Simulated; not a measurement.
# HfScS3: a trial structure relaxed, part 3 of 3

Where does HfScS3 go from the start given, rhombohedral perovskite type (R-3c, No. 167)?

DFT PBE, scalar-relativistic, plane waves, PAW.

## 4. Full relaxation (candidate A)

input.yaml reads:

```yaml
crystal:
  lattice:
    - [3.4620701659, 1.9988271423, 4.974745833]
    - [-3.4620701659, 1.9988271423, 4.974745833]
    - [0.0, -3.9976542845, 4.974745833]
  atoms:
    - { symbol: Hf, position: [0.75, 0.75, 0.75] }
    - { symbol: Hf, position: [0.25, 0.25, 0.25] }
    - { symbol: Sc, position: [0.5, 0.5, 0.5] }
    - { symbol: Sc, position: [0.0, 0.0, 0.0] }
    - { symbol: S, position: [0.1074958405, 0.3925041595, 0.75] }
    - { symbol: S, position: [0.3925041595, 0.75, 0.1074958405] }
    - { symbol: S, position: [0.8925041595, 0.6074958405, 0.25] }
    - { symbol: S, position: [0.25, 0.8925041595, 0.6074958405] }
    - { symbol: S, position: [0.6074958405, 0.25, 0.8925041595] }
    - { symbol: S, position: [0.75, 0.1074958405, 0.3925041595] }
basis:
  ecutwfc: 420
kpoints:
  mp_grid: { grid: [6, 6, 6] }
hamiltonian:
  xc: pbe
scf:
  occupations: { method: gaussian, width: 0.1 }
output:
  forces: true
  stress: true
  eigenvalues: true
relax:
  adjacent_minimum: "off"
  f_tol: 0.01
  max_steps: 80
  cell: { stress_tol: 0.05 }
```

On the command line:

```bash
$ dft run input.yaml --threads 1 --pin off --max-ram 2560MiB --backend cpu --events-out ev --progress --plain --runs-dir out
```

What it wrote:

```text
Warning: RAYON_NUM_THREADS=1 ignored (pool sized by the plan → 1); use --threads N
Engine: dft, aarch64-unknown-linux-gnu
Pseudopotentials: kind: paw
Pseudopotential: Hf, paw, valence charge 26, recommended cutoff 420 eV (normal), Hf.paw
Pseudopotential: Sc, paw, valence charge 11, recommended cutoff 420 eV (normal), Sc.paw
Pseudopotential: S, paw, valence charge 6, recommended cutoff 420 eV (normal), S.paw
Functional definition: PBE
  parameter kappa = 0.804
  parameter beta = 0.06672455060314922
  exchange = pbe_x(kappa = kappa, mu = beta*pi^2/3)
  correlation = pbe_c(beta = beta)
Crystal: 10 atoms, lattice volume = 206.554 Å³
Basis set: ecut = 420 eV, 4073 PW (Γ), exchange–correlation on 90×90×90 points (8 copies of the dense FFT grid, shifted against one another)
Bands: 66, of which v1, the nominal top of the filled ones, is band 55 counted from 1 (54 counted from 0)
Symmetry: 12 space group operations
Space group: R-3c (ITA 167), of the structure as read, at distance tolerance 5.9e-5 Å
k-points: 32 of 216
Non-local potential: Hf, projectors of the file, l = 0: 3, l = 1: 2, l = 2: 2, l = 3: 3
Non-local potential: Sc, projectors of the file, l = 0: 3, l = 1: 2, l = 2: 3, l = 3: 1
Non-local potential: S, projectors of the file, l = 0: 2, l = 1: 2, l = 2: 2
PAW form: soft (Blöchl's): semilocal exchange-correlation on the pseudo side does not see the compensation charge
PAW one-centre angular grid: Hf, 590 points (default); XC on 64 Gauss nodes
PAW one-centre angular grid: Sc, 590 points (default); XC on 64 Gauss nodes
PAW one-centre angular grid: S, 110 points (default); XC on 64 Gauss nodes
Initial density: superposition of atomic densities (neutral atoms: chi_scale 0, normalization atom), corrected by the library's trained network
Initial wavefunctions: pseudopotential atomic-orbital guess
Functional: x = pbe(κ = 0.804, μ = 0.2195149727645171), c = pbe(β = 0.06672455060314922)
SCF iter   1: F=—  HF=-41139.745074 eV  |F-HF|=—  |Δ(HF+E_count)|=         —  Δρ=5.42e-3  dr2=1.39e-1  ethr=1.77e-3  ⟨swp⟩=6.0  Hψ=6890  notcnv=0
preconditioner: auto → Kerker (q_TF=auto, 2.456 Å⁻¹)  [metal: Δε(μ)=0.024 eV  Ē_g=10.036 eV  σ=0.100 eV  W_gap=0.14  n_scr=56 (ndim 8)  ℏωp=22.8 eV  f_vac=0.000  D(μ)=7.33/eV (n_scr^D=58)]
SCF iter   2: F=—  HF=-41139.727688 eV  |F-HF|=—  |Δ(HF+E_count)|=   1.74e-2  Δρ=2.96e-3  dr2=2.38e-2  ethr=1.27e-4  ⟨swp⟩=2.0  Hψ=2978  notcnv=0  defer=11
SCF iter   3: F=—  HF=-41139.725293 eV  |F-HF|=—  |Δ(HF+E_count)|=   2.40e-3  Δρ=1.30e-3  dr2=6.20e-3  ethr=2.16e-5  ⟨swp⟩=2.2  Hψ=3258  notcnv=0  defer=11
SCF iter   4: F=—  HF=-41139.724027 eV  |F-HF|=—  |Δ(HF+E_count)|=   1.27e-3  Δρ=6.83e-4  dr2=1.58e-3  ethr=5.64e-6  ⟨swp⟩=2.0  Hψ=3784  notcnv=0  defer=11
SCF iter   5: F=—  HF=-41139.723640 eV  |F-HF|=—  |Δ(HF+E_count)|=   3.87e-4  Δρ=2.47e-4  dr2=1.91e-4  ethr=1.44e-6  ⟨swp⟩=2.0  Hψ=3230  notcnv=0  defer=11
SCF iter   6: F=—  HF=-41139.723638 eV  |F-HF|=—  |Δ(HF+E_count)|=   2.22e-6  Δρ=9.91e-5  dr2=2.18e-5  ethr=1.73e-7  ⟨swp⟩=2.9  Hψ=3799  notcnv=0  defer=11
SCF iter   7: F=—  HF=-41139.723496 eV  |F-HF|=—  |Δ(HF+E_count)|=   1.42e-4  Δρ=2.13e-5  dr2=1.26e-6  ethr=1.99e-8  ⟨swp⟩=2.0  Hψ=3857  notcnv=0  defer=5
SCF iter   8: F=—  HF=-41139.723496 eV  |F-HF|=—  |Δ(HF+E_count)|=   6.08e-7  Δρ=7.91e-6  dr2=1.47e-7  ethr=1.15e-9  ⟨swp⟩=2.0  Hψ=3783  notcnv=0  defer=5
SCF iter   9: F=-41139.723496 eV  HF=-41139.723496 eV  |F-HF|=1.37e-8  |Δ(HF+E_count)|=   9.76e-8  Δρ=2.69e-6  dr2=2.01e-8  ethr=9.09e-11  ⟨swp⟩=9.5  Hψ=8212  notcnv=0
SCF 1 converged in 9 iterations: F = -41139.723496 eV  dr2 = 2.01e-8
relax step   1: F+E_penalty+E_count = -41139.72349645 eV  Δ(F+E_penalty+E_count) = +0.000e0 eV  max|allowed force component| = 1.173e-3 eV/Å  Δτ_max = 0.0000 Å  P = +0.392 GPa  Ω = 206.554 Å³  (9 SCF iters, dr2 threshold 1.00e-7 eV, accepted)
Crystal: 10 atoms, lattice volume = 207.995 Å³
Basis set: ecut = 420 eV, 4079 PW (Γ), exchange–correlation on 90×90×90 points (8 copies of the dense FFT grid, shifted against one another)
Initial density: handed on by an earlier stage of this run
Initial wavefunctions: those handed on with the density
iter 1 solved again at ethr=1.14e-6 eV; its pass at ethr=3.10e-3 eV (dr2=1.26e-3 eV) is discarded
SCF iter   1: F=—  HF=-41139.724688 eV  |F-HF|=—  |Δ(HF+E_count)|=         —  Δρ=5.29e-4  dr2=1.12e-3  ethr=1.14e-6  ⟨swp⟩=2.0  Hψ=9381  notcnv=0
preconditioner: auto → Kerker (q_TF=auto, 2.453 Å⁻¹)  [metal: Δε(μ)=0.016 eV  Ē_g=10.077 eV  σ=0.100 eV  W_gap=0.09  n_scr=56 (ndim 8)  ℏωp=22.7 eV  f_vac=0.000  D(μ)=7.59/eV (n_scr^D=58)]
SCF iter   2: F=—  HF=-41139.724477 eV  |F-HF|=—  |Δ(HF+E_count)|=   2.12e-4  Δρ=2.47e-4  dr2=2.14e-4  ethr=1.01e-6  ⟨swp⟩=2.0  Hψ=2546  notcnv=0
SCF iter   3: F=—  HF=-41139.724275 eV  |F-HF|=—  |Δ(HF+E_count)|=   2.02e-4  Δρ=1.06e-4  dr2=4.96e-5  ethr=1.95e-7  ⟨swp⟩=2.4  Hψ=2598  notcnv=0
SCF iter   4: F=—  HF=-41139.724266 eV  |F-HF|=—  |Δ(HF+E_count)|=   8.76e-6  Δρ=3.90e-5  dr2=4.01e-6  ethr=4.51e-8  ⟨swp⟩=2.0  Hψ=3754  notcnv=0
SCF iter   5: F=—  HF=-41139.724267 eV  |F-HF|=—  |Δ(HF+E_count)|=   1.32e-6  Δρ=2.04e-5  dr2=1.24e-6  ethr=3.64e-9  ⟨swp⟩=2.1  Hψ=3834  notcnv=0
SCF iter   6: F=-41139.724267 eV  HF=-41139.724267 eV  |F-HF|=1.30e-7  |Δ(HF+E_count)|=   6.51e-7  Δρ=7.90e-6  dr2=1.42e-7  ethr=4.89e-10  ⟨swp⟩=5.7  Hψ=8567  notcnv=0
SCF 2 converged in 6 iterations: F = -41139.724267 eV  dr2 = 1.42e-7
relax step   2: F+E_penalty+E_count = -41139.72426689 eV  Δ(F+E_penalty+E_count) = -7.704e-4 eV  max|allowed force component| = 1.446e-2 eV/Å  Δτ_max = 0.0014 Å  P = -0.181 GPa  Ω = 207.995 Å³  energy of the carried Pulay correction = -1.710e-4 eV  (6 SCF iters, dr2 threshold 5.38e-7 eV, accepted)
Crystal: 10 atoms, lattice volume = 207.509 Å³
iter 1 solved again at ethr=1.19e-7 eV; its pass at ethr=3.10e-3 eV (dr2=1.31e-4 eV) is discarded
SCF iter   1: F=—  HF=-41139.724780 eV  |F-HF|=—  |Δ(HF+E_count)|=         —  Δρ=1.76e-4  dr2=1.06e-4  ethr=1.19e-7  ⟨swp⟩=2.0  Hψ=9270  notcnv=0
preconditioner: auto → Kerker (q_TF=auto, 2.454 Å⁻¹)  [metal: Δε(μ)=0.015 eV  Ē_g=10.077 eV  σ=0.100 eV  W_gap=0.09  n_scr=56 (ndim 8)  ℏωp=22.8 eV  f_vac=0.000  D(μ)=7.54/eV (n_scr^D=58)]
SCF iter   2: F=—  HF=-41139.724778 eV  |F-HF|=—  |Δ(HF+E_count)|=   2.40e-6  Δρ=8.81e-5  dr2=2.45e-5  ethr=9.67e-8  ⟨swp⟩=2.0  Hψ=2638  notcnv=0
SCF iter   3: F=—  HF=-41139.724607 eV  |F-HF|=—  |Δ(HF+E_count)|=   1.71e-4  Δρ=3.32e-5  dr2=4.51e-6  ethr=2.22e-8  ⟨swp⟩=2.0  Hψ=3341  notcnv=0
SCF iter   4: F=—  HF=-41139.724606 eV  |F-HF|=—  |Δ(HF+E_count)|=   9.94e-7  Δρ=1.82e-5  dr2=1.23e-6  ethr=4.10e-9  ⟨swp⟩=2.0  Hψ=3887  notcnv=0
SCF iter   5: F=—  HF=-41139.724606 eV  |F-HF|=—  |Δ(HF+E_count)|=   2.01e-7  Δρ=8.93e-6  dr2=2.01e-7  ethr=1.12e-9  ⟨swp⟩=2.0  Hψ=3384  notcnv=0
SCF iter   6: F=-41139.724606 eV  HF=-41139.724606 eV  |F-HF|=2.53e-8  |Δ(HF+E_count)|=   7.00e-8  Δρ=3.20e-6  dr2=2.54e-8  ethr=9.31e-11  ⟨swp⟩=4.0  Hψ=6989  notcnv=0
SCF 3 converged in 6 iterations: F = -41139.724606 eV  dr2 = 2.54e-8
relax step   3: F+E_penalty+E_count = -41139.72460577 eV  Δ(F+E_penalty+E_count) = -3.389e-4 eV  max|allowed force component| = 1.725e-3 eV/Å  Δτ_max = 0.0008 Å  P = -0.002 GPa  Ω = 207.509 Å³  energy of the carried Pulay correction = -1.171e-4 eV  (6 SCF iters, dr2 threshold 1.02e-7 eV, accepted)
Initial wavefunctions: pseudopotential atomic-orbital guess (no wavefunctions were taken with the density)
iter 1 solved again at ethr=2.70e-7 eV; its pass at ethr=3.10e-3 eV (dr2=2.96e-4 eV) is discarded
SCF iter   1: F=—  HF=-41139.724871 eV  |F-HF|=—  |Δ(HF+E_count)|=         —  Δρ=6.58e-6  dr2=2.73e-8  ethr=2.70e-7  ⟨swp⟩=3.3  Hψ=12465  notcnv=0
eigensolver tolerance schedule: the retry pair's looser diagonalisation over-reported the residual by 10863.92 of it (diagonalisation noise at 17.06 of the residual, at the tolerance the schedule requests for it); recorded, not acted on — ethr = c·dr2/N_el stays at c = 1.0e-1
preconditioner: auto → Kerker (q_TF=auto, 2.454 Å⁻¹)  [metal: Δε(μ)=0.015 eV  Ē_g=10.078 eV  σ=0.100 eV  W_gap=0.08  n_scr=56 (ndim 8)  ℏωp=22.8 eV  f_vac=0.000  D(μ)=7.53/eV (n_scr^D=58)]
SCF iter   2: F=—  HF=-41139.724720 eV  |F-HF|=—  |Δ(HF+E_count)|=   1.50e-4  Δρ=4.06e-6  dr2=2.28e-8  ethr=2.48e-11  ⟨swp⟩=3.0  Hψ=4682  notcnv=0
SCF iter   3: F=—  HF=-41139.724720 eV  |F-HF|=—  |Δ(HF+E_count)|=   5.03e-8  Δρ=2.42e-6  dr2=1.09e-8  ethr=2.07e-11  ⟨swp⟩=2.0  Hψ=3176  notcnv=0
SCF iter   4: F=—  HF=-41139.724720 eV  |F-HF|=—  |Δ(HF+E_count)|=   2.31e-8  Δρ=8.62e-7  dr2=1.61e-9  ethr=9.92e-12  ⟨swp⟩=2.2  Hψ=3495  notcnv=0
SCF iter   5: F=—  HF=-41139.724720 eV  |F-HF|=—  |Δ(HF+E_count)|=   1.73e-9  Δρ=3.42e-7  dr2=3.34e-10  ethr=1.46e-12  ⟨swp⟩=2.0  Hψ=3522  notcnv=0
SCF iter   6: F=-41139.724720 eV  HF=-41139.724720 eV  |F-HF|=1.46e-11  |Δ(HF+E_count)|=  2.91e-10  Δρ=1.02e-7  dr2=3.25e-11  ethr=1.00e-12  ⟨swp⟩=3.9  Hψ=7887  notcnv=0
SCF 4 converged in 6 iterations: F = -41139.724720 eV  dr2 = 3.25e-11
relax step   4: F+E_penalty+E_count = -41139.72472038 eV  Δ(F+E_penalty+E_count) = -1.146e-4 eV  max|allowed force component| = 1.763e-3 eV/Å  Δτ_max = 0.0000 Å  P = -0.002 GPa  Ω = 207.509 Å³  stress off target by 1.01e-2 GPa  SCF on the basis re-selected at this cell (its energy is not comparable with the rows above)  (6 SCF iters)
basis re-selected at this cell: Δ(F+E_penalty+E_count) = -1.146e-4 eV, ΔP = -0.000 GPa vs the last step (what re-selecting the basis moved, of the pressure what is left beyond the Pulay correction that the steps carried, after the strain that the cell walked since its last selection, with what the two solves' SCF thresholds leave and, on support functions, any second-order correction that the steps lacked; it is no measure of the basis error at this ecutwfc). This SCF's stress stands 1.01e-2 GPa from its target on what of the cell is left free (relax.cell.stress_tol is 5.00e-2 GPa) and its largest allowed force component is 1.76e-3 eV/Å (relax.f_tol is 1.00e-2 eV/Å): within both
SCF converged after 6 iterations
Free energy (F): -41139.724720 eV
Harris-Foulkes:  -41139.724720 eV  (|F-HF|=1.46e-11)
Internal energy: -41139.687046 eV  (E = F + TS)
E sigma→0 (E₀):  -41139.705883 eV
Entropy (-TS):   -0.037675 eV (-3.767 meV/atom)
Fermi energy:    11.063880 eV
--- Per-component energies (eV) ---
  E_band       = -679.642212
  E_kinetic    = 2008.332016
  E_local      = -16203.979519  (includes V_loc(G=0)·N_el)
  E_nonlocal   = -2156.616710
  E_hartree    = 7198.288607
  E_xc         = -1393.069393
  E_vxc        = -1317.533857  (∫ρ·V_xc dr)
  E_paw        = -19363.542750  (= ΣΔE_a)
  E_vpaw       = 2593.578605  (= ΣTr[D̂ρ^β])
  E_aug_tail   = 0.000029  (compensation charges beyond the density's cutoff)
  E_ewald      = -11229.099325
  E_smearing   = -0.037675  (= −TS)
  E_closure    = -0.000000  (closes the sum)
  Σ components = -41139.724720   (vs F -41139.724720, Δ=0.00e0)
--- Forces (eV/Å), atoms counted from 1 ---
  atom   1  Hf    -0.00000000    -0.00000000    -0.00000000
  atom   2  Hf     0.00000000     0.00000000     0.00000000
  atom   3  Sc    -0.00000000     0.00000000     0.00000000
  atom   4  Sc     0.00000000    -0.00000000    -0.00000000
  atom   5  S     -0.00176273     0.00000000     0.00000000
  atom   6  S      0.00088136     0.00152657    -0.00000000
  atom   7  S      0.00176273    -0.00000000    -0.00000000
  atom   8  S     -0.00088136     0.00152657    -0.00000000
  atom   9  S     -0.00088136    -0.00152657     0.00000000
  atom  10  S      0.00088136    -0.00152657     0.00000000
  max |Σ_I F_I| component: 3.36e-18 eV/Å
--- Stress (GPa, compression-positive) ---
        0.001998       0.000000       0.000000
        0.000000       0.001998      -0.000000
        0.000000      -0.000000      -0.010055
  P = ⅓ Tr σ = -0.0020 GPa (-0.020 kbar)
--- Band table (eV; the first three rows and the last of 32) ---
  k-point 0: bands = ["-52.9151", "-52.9150", "-39.2353", "-39.2347", "-21.5317", "-21.5286", "-21.5282", "-21.5282", "-21.5226", "-21.5226", "-17.9151", "-17.9151", "-17.9027", "-17.9027", "-17.8663", "-17.8573", "-3.6296", "-2.9165", "-2.9165", "-2.9075", "-2.9075", "-2.8990", "-2.8882", "-2.8882", "-2.8880", "-2.8874", "-2.8874", "-2.8865", "-2.8439", "-2.8427", "-2.8097", "-2.1439", "-2.1439", "-2.1289", "-2.1289", "-1.6110", "5.3184", "5.4162", "5.4162", "5.5110", "5.8165", "5.8428", "5.8428", "6.2839", "6.2839", "6.6843", "7.0702", "7.8896", "7.8896", "8.0261", "8.0261", "9.0925", "9.0925", "10.0694", "10.1845", "11.1284", "11.2532", "11.2532", "11.9817", "11.9817", "12.1490", "12.1490", "12.6770", "12.6770", "12.9496", "13.0331"]
  k-point 1: bands = ["-52.9151", "-52.9150", "-39.2353", "-39.2347", "-21.5315", "-21.5289", "-21.5279", "-21.5278", "-21.5230", "-21.5230", "-17.9142", "-17.9142", "-17.9036", "-17.9035", "-17.8657", "-17.8579", "-3.5447", "-2.9172", "-2.9170", "-2.9089", "-2.9082", "-2.9033", "-2.8882", "-2.8881", "-2.8879", "-2.8874", "-2.8872", "-2.8866", "-2.8438", "-2.8428", "-2.8104", "-2.2593", "-2.1744", "-2.1234", "-2.0695", "-1.6440", "5.0452", "5.3467", "5.4265", "5.5455", "5.6607", "6.0242", "6.2132", "6.3421", "6.3561", "6.8715", "7.1511", "7.6265", "7.9071", "7.9439", "8.0467", "8.8677", "9.0171", "9.7802", "10.5276", "11.1181", "11.3785", "11.4780", "11.8942", "11.9309", "12.1120", "12.1362", "12.5640", "12.7335", "12.9419", "13.0397"]
  k-point 2: bands = ["-52.9151", "-52.9150", "-39.2352", "-39.2348", "-21.5310", "-21.5295", "-21.5269", "-21.5268", "-21.5240", "-21.5240", "-17.9120", "-17.9120", "-17.9059", "-17.9058", "-17.8641", "-17.8596", "-3.3147", "-2.9286", "-2.9178", "-2.9165", "-2.9100", "-2.9093", "-2.8883", "-2.8881", "-2.8876", "-2.8873", "-2.8871", "-2.8868", "-2.8436", "-2.8430", "-2.8046", "-2.5053", "-2.1887", "-2.1550", "-1.9720", "-1.7332", "4.8446", "5.1104", "5.4835", "5.4959", "5.7669", "6.2844", "6.4349", "6.5607", "6.7727", "6.8397", "7.1537", "7.4580", "7.5893", "8.0242", "8.1067", "8.7379", "8.8556", "9.3124", "10.7672", "11.0515", "11.6322", "11.7740", "11.9117", "11.9207", "12.0965", "12.3010", "12.5317", "12.6889", "12.8627", "12.8693"]
  k-point 31: bands = ["-52.9151", "-52.9151", "-39.2350", "-39.2350", "-21.5303", "-21.5303", "-21.5255", "-21.5255", "-21.5255", "-21.5255", "-17.9089", "-17.9089", "-17.9089", "-17.9089", "-17.8620", "-17.8620", "-3.0102", "-3.0102", "-2.9129", "-2.9129", "-2.9129", "-2.9129", "-2.8877", "-2.8877", "-2.8877", "-2.8877", "-2.8870", "-2.8870", "-2.8434", "-2.8434", "-2.5827", "-2.5827", "-2.1465", "-2.1465", "-2.1465", "-2.1465", "5.1835", "5.1835", "6.0907", "6.0907", "6.0907", "6.0907", "6.8725", "6.8725", "6.8725", "6.8725", "7.1805", "7.1805", "7.3544", "7.3544", "7.9103", "7.9103", "7.9103", "7.9103", "11.4926", "11.4926", "11.7286", "11.7286", "11.7286", "11.7286", "12.4241", "12.4241", "12.4241", "12.4241", "12.9656", "12.9656"]
--- Relaxed structure (3 steps of the walk, 3 accepted, 1 SCFs on fresh bases) ---
  F+E_penalty+E_count = -41139.72472038 eV   max|allowed force component| = 1.763e-3 eV/Å   (the final SCF, on the basis selected at the relaxed cell)
  cell:  # Å, volume = 207.5085 Å³
    - [3.4681737838492266, 2.0023510677184393, 4.980163126421227]
    - [-3.4681737838492266, 2.0023510677184393, 4.980163126421227]
    - [-4.2445995994803064e-35, -4.0047021353868235, 4.980163126441352]
  atoms:
    - { symbol: Hf, position: [0.75, 0.75, 0.7500000000000001] }
    - { symbol: Hf, position: [0.25, 0.25, 0.25000000000000006] }
    - { symbol: Sc, position: [0.5, 0.5, 0.5000000000000001] }
    - { symbol: Sc, position: [-4.939722497423085e-21, 1.3235946540088458e-21, 3.616127843391734e-21] }
    - { symbol: S, position: [0.10718534587065387, 0.392814654129346, 0.7500000000000001] }
    - { symbol: S, position: [0.392814654129346, 0.75, 0.10718534587065387] }
    - { symbol: S, position: [0.892814654129346, 0.6071853458706539, 0.25] }
    - { symbol: S, position: [0.25000000000000006, 0.892814654129346, 0.6071853458706541] }
    - { symbol: S, position: [0.6071853458706538, 0.24999999999999978, 0.892814654129346] }
    - { symbol: S, position: [0.75, 0.10718534587065387, 0.3928146541293462] }
```

Run time: 97 s. Hardware: 1 thread of Arm Neoverse V2, shared host; peak memory 0.67 GiB.

Relaxation path:

```csv
step,energy from step 1 (eV/cell),largest force component (eV/Å),pressure (GPa),volume (Å³)
1,0.0000,0.0012,0.39,206.55
2,-0.0008,0.0145,-0.18,207.99
3,-0.0011,0.0017,0.00,207.51
4,-0.0012,0.0018,0.00,207.51
```

Step 1 is the start. Step 4 repeats the geometry before it on a plane-wave basis chosen anew for that cell, so its energy need not be comparable with the rows above.

Lengths and angles in the start's conventional setting:

|  | before | after | change |
| --- | --- | --- | --- |
| a (Å) | 6.924 | 6.936 | +0.2 % |
| b (Å) | 6.924 | 6.936 | +0.2 % |
| c (Å) | 14.924 | 14.940 | +0.1 % |
| volume (Å³/atom) | 20.66 | 20.75 | +0.5 % |
| shortest distance (Å) | 2.475 | 2.478 | +0.1 % |
| space group (0.01 Å) | R-3c | R-3c | same |

The run keeps the 12 symmetry operations of the start, so it could not have lowered the symmetry.

## 5. Changed: ecutwfc 450 eV, occupations.method tetrahedron_uncorrected, width left out

input.yaml reads:

```yaml
crystal:
  lattice:
    - [3.4681737838, 2.0023510677, 4.9801631264]
    - [-3.4681737838, 2.0023510677, 4.9801631264]
    - [0.0, -4.0047021354, 4.9801631264]
  atoms:
    - { symbol: Hf, position: [0.75, 0.75, 0.75] }
    - { symbol: Hf, position: [0.25, 0.25, 0.25] }
    - { symbol: Sc, position: [0.5, 0.5, 0.5] }
    - { symbol: Sc, position: [0.0, 0.0, 0.0] }
    - { symbol: S, position: [0.1071853459, 0.3928146541, 0.75] }
    - { symbol: S, position: [0.3928146541, 0.75, 0.1071853459] }
    - { symbol: S, position: [0.8928146541, 0.6071853459, 0.25] }
    - { symbol: S, position: [0.25, 0.8928146541, 0.6071853459] }
    - { symbol: S, position: [0.6071853459, 0.25, 0.8928146541] }
    - { symbol: S, position: [0.75, 0.1071853459, 0.3928146541] }
basis:
  ecutwfc: "450 eV"
kpoints:
  mp_grid: { grid: [6, 6, 6] }
hamiltonian:
  xc: pbe
scf:
  occupations: { method: tetrahedron_uncorrected }
output:
  forces: true
  eigenvalues: true
  stress: true
```

On the command line:

```bash
$ dft run input.yaml --threads 1 --pin off --max-ram 2560MiB --backend cpu --events-out ev --progress --plain --runs-dir out
```

What it wrote, shortened:

```text
Warning: RAYON_NUM_THREADS=1 ignored (pool sized by the plan → 1); use --threads N
[...]
Pseudopotentials: kind: paw
Pseudopotential: Hf, paw, valence charge 26, recommended cutoff 420 eV (normal), Hf.paw
Pseudopotential: Sc, paw, valence charge 11, recommended cutoff 420 eV (normal), Sc.paw
Pseudopotential: S, paw, valence charge 6, recommended cutoff 420 eV (normal), S.paw
Functional definition: PBE
[...]
Crystal: 10 atoms, lattice volume = 207.509 Å³
[...]
  atom   5  S     -0.00920344    -0.00000000     0.00000000
  atom   6  S      0.00460172     0.00797041    -0.00000000
  atom   7  S      0.00920344    -0.00000000     0.00000000
  atom   8  S     -0.00460172     0.00797041    -0.00000000
[...]
--- Stress (GPa, compression-positive) ---
        0.008800      -0.000000       0.000000
        0.000000       0.008800      -0.000000
       -0.000000      -0.000000      -0.047516
  P = ⅓ Tr σ = -0.0100 GPa (-0.100 kbar)
--- Band table (eV; the first three rows and the last of 32) ---
[...]
```

Run time: 27 s. Hardware: 1 thread of Arm Neoverse V2, shared host; peak memory 0.68 GiB.

| run | ending | energy change | pressure (GPa) | gap (eV) | force (eV/Å) | cycles | time |
| --- | --- | --- | --- | --- | --- | --- | --- |
| step 4 | converged | 0 | 0.0 | 0.00 | 0.00 | - | 97 s |
| variant | converged | +1.6 meV/atom (σ→0) | 0.0 | 0.00 | 0.01 | 9 | 27 s |

Changing the cutoff and smearing moves the energy by +1.6 meV/atom (σ→0 values). More than one kind of setting changed, and this run alone doesn't tell their shares apart.

## 6. Results

This closing draws on all 3 parts.

Formation energies count from the elements, computed with the same settings in runs not shown here.

Rows marked E are candidates relaxed earlier by the same steps.

```
candidate                                         start  space group at the end  atoms  volume (Å³/atom)  energy above the lowest (meV/atom)  gap on the mesh (eV)  formation energy (eV/atom)
        A  rhombohedral perovskite type (R-3c, No. 167)                    R-3c     10             20.75                                 0.0                  0.00                      -1.301
       E1     tetragonal perovskite type (P4mm, No. 99)                    P4mm      5             25.22                                 0.9                  0.00                      -1.300
```

A and E1 end within 0.9 meV/atom of each other, too close to rank at this accuracy. Other structures, not tried here, may lie lower. With -1.30 eV/atom the lowest lies under the elements, which doesn't yet make it stable against other compounds of them. The runs treat Hf without spin-orbit coupling.
